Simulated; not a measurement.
This session for a polarisability from point charges of CH₂BNO, SMILES BOC#N with the Python package of the program (0.2.0) holds a mistake.

Notebook, run cell by cell (the value of a cell's last expression is shown):

```python
import dft as az
import numpy as np
```

```python
geometry = (
    az.Crystal.molecule()
    .atom("B", [-0.5503, 0.7856, -0.144])
    .atom("O", [0.3672, 0.1237, 0.7181])
    .atom("C", [0.8354, -1.0939, 0.3488])
    .atom("N", [1.3638, -2.1197, 0.0579])
    .atom("H", [-0.9539, 0.3384, -1.1912])
    .atom("H", [-1.02, 1.9019, 0.1642])
)
```

```python
job = (
    geometry.calculation()
    .basis(gaussian="def2-SVPD")  # the orbital basis, by name
    .correlation("MP2")
    .forces()  # minus the gradient of the free energy
)
# charges +q and -q at -R and +R make a nearly even field 2 k q / R^2 at the centre
centre = np.mean([site.position_ang for site in geometry.cartesian_sites], axis=0)
field = 2 * 14.399645 * 2.0 / 30.0 ** 2
```

```python
def dipole(axis, sign):
    arm = 30.0 * np.eye(3)[axis]
    pair = [{"charge": sign * 2.0, "position_ang": (centre - arm).tolist()}, {"charge": -sign * 2.0, "position_ang": (centre + arm).tolist()}]
    deck = job.input().set(az.key.basis.gaussian.point_charges, pair)
    return np.array(az.Session.from_dict(deck).plan().execute().report()["charge_distribution"]["dipole_moment_e_ang"])
```

```python
print(f"field {field:.4f} V/A")
alpha = np.array([(dipole(axis, 1) - dipole(axis, -1)) / (2 * field) * 14.399645 for axis in range(3)])
print("polarisability tensor (A^3)")
print(np.array2string(alpha, precision=3, suppress_small=True))
print(f"mean {np.trace(alpha) / 3:.3f} A^3 = {np.trace(alpha) / 3 / 0.14818471:.2f} bohr^3")
```

    field 0.0640 V/A
    Traceback (most recent call last):
      File "<cell 5>", line 2, in <module>
        alpha = np.array([(dipole(axis, 1) - dipole(axis, -1)) / (2 * field) * 14.399645 for axis in range(3)])
                           ~~~~~~^^^^^^^^^
      File "<cell 4>", line 5, in dipole
        return np.array(az.Session.from_dict(deck).plan().execute().report()["charge_distribution"]["dipole_moment_e_ang"])
                        ~~~~~~~~~~~~~~~~~~~~~~~~~~~~~~~~~~~~~~~~~~~~~~~~~~^^
    TypeError: 'dict' object is not callable

Why does it end like this?

The fault: report is a dict, not a method. The correction:

```diff
--- before
+++ after
@@
     deck = job.input().set(az.key.basis.gaussian.point_charges, pair)
-    return np.array(az.Session.from_dict(deck).plan().execute().report()["charge_distribution"]["dipole_moment_e_ang"])
+    return np.array(az.Session.from_dict(deck).plan().execute().report["charge_distribution"]["dipole_moment_e_ang"])
```

Run as a notebook:

(earlier cells as before)

```python
def dipole(axis, sign):
    arm = 30.0 * np.eye(3)[axis]
    pair = [{"charge": sign * 2.0, "position_ang": (centre - arm).tolist()}, {"charge": -sign * 2.0, "position_ang": (centre + arm).tolist()}]
    deck = job.input().set(az.key.basis.gaussian.point_charges, pair)
    return np.array(az.Session.from_dict(deck).plan().execute().report["charge_distribution"]["dipole_moment_e_ang"])
```

```python
print(f"field {field:.4f} V/A")
alpha = np.array([(dipole(axis, 1) - dipole(axis, -1)) / (2 * field) * 14.399645 for axis in range(3)])
print("polarisability tensor (A^3)")
print(np.array2string(alpha, precision=3, suppress_small=True))
print(f"mean {np.trace(alpha) / 3:.3f} A^3 = {np.trace(alpha) / 3 / 0.14818471:.2f} bohr^3")
```

    field 0.0640 V/A
    polarisability tensor (A^3)
    [[ 4.861 -1.574  0.188]
     [-1.586  6.527  0.2  ]
     [ 0.188  0.199  4.262]]
    mean 5.217 A^3 = 35.20 bohr^3

The geometry is a force-field or estimated start, not a minimum of this method, and the basis set is short of its limit. The field of two point charges is only nearly even. Finished in 20 s on 1 thread of Arm Neoverse V1 (shared host), peak memory 0.28 GiB.
